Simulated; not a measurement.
**C₂H₄NSi−: geometry optimisation**

The runs use an electronic-structure code; RKS CAM-B3LYP-D4/def2-SVPD.

### Step 1. Starting geometry

8 atoms, charge -1, spin multiplicity 1.

Atoms are counted from 1 here; the program's logs count them from 0.

Bond lengths: C1–C2 1.243 Å, C1–H5 1.080 Å, C2–Si3 1.915 Å, Si3–N4 1.856 Å, Si3–H6 1.553 Å, N4–H7 1.024 Å, N4–H8 1.028 Å. Angles: C2–C1–H5 179.5°, C1–C2–Si3 171.8°, C2–Si3–N4 101.8°, C2–Si3–H6 93.7°, N4–Si3–H6 97.0°, Si3–N4–H7 111.3°, Si3–N4–H8 115.2°, H7–N4–H8 106.8°.

As a file:

```
C    -0.0425    1.8272   -1.2764
C     0.3128    0.9987   -0.4199
Si    1.0501   -0.3535    0.7174
N    -0.2487   -1.6762    0.6244
H    -0.3435    2.5515   -2.0194
H     0.5408    0.3208    2.0198
H    -0.0591   -2.3315   -0.1399
H    -1.2099   -1.3371    0.4941
```

### Step 2. Relaxation

The input, input.yaml:

```yaml
crystal:
  periodic: [false, false, false]
  atoms:
    - { symbol: C, position_ang: [-0.042514, 1.827206, -1.276447] }
    - { symbol: C, position_ang: [0.312813, 0.998739, -0.41993] }
    - { symbol: Si, position_ang: [1.050106, -0.353471, 0.717373] }
    - { symbol: "N", position_ang: [-0.248721, -1.676219, 0.624352] }
    - { symbol: H, position_ang: [-0.343466, 2.551538, -2.019411] }
    - { symbol: H, position_ang: [0.540776, 0.320766, 2.019827] }
    - { symbol: H, position_ang: [-0.059083, -2.331497, -0.139888] }
    - { symbol: H, position_ang: [-1.209921, -1.337062, 0.494104] }
total_charge: -1
basis:
  gaussian: { orbitals: def2-SVPD }
hamiltonian:
  xc: { name: CAM-B3LYP }
  dispersion: d4
output:
  forces: true
relax:
  f_tol: 0.003
  max_steps: 120
```

On the command line:

```sh
> dft run input.yaml --threads 1 --pin off --max-ram 2560MiB --backend cpu --events-out ev --progress --plain --runs-dir out
```

What time and memory should one allow on 1 thread of Arm Neoverse V1, shared host?

About 49 s, with a peak of 0.26 GiB.
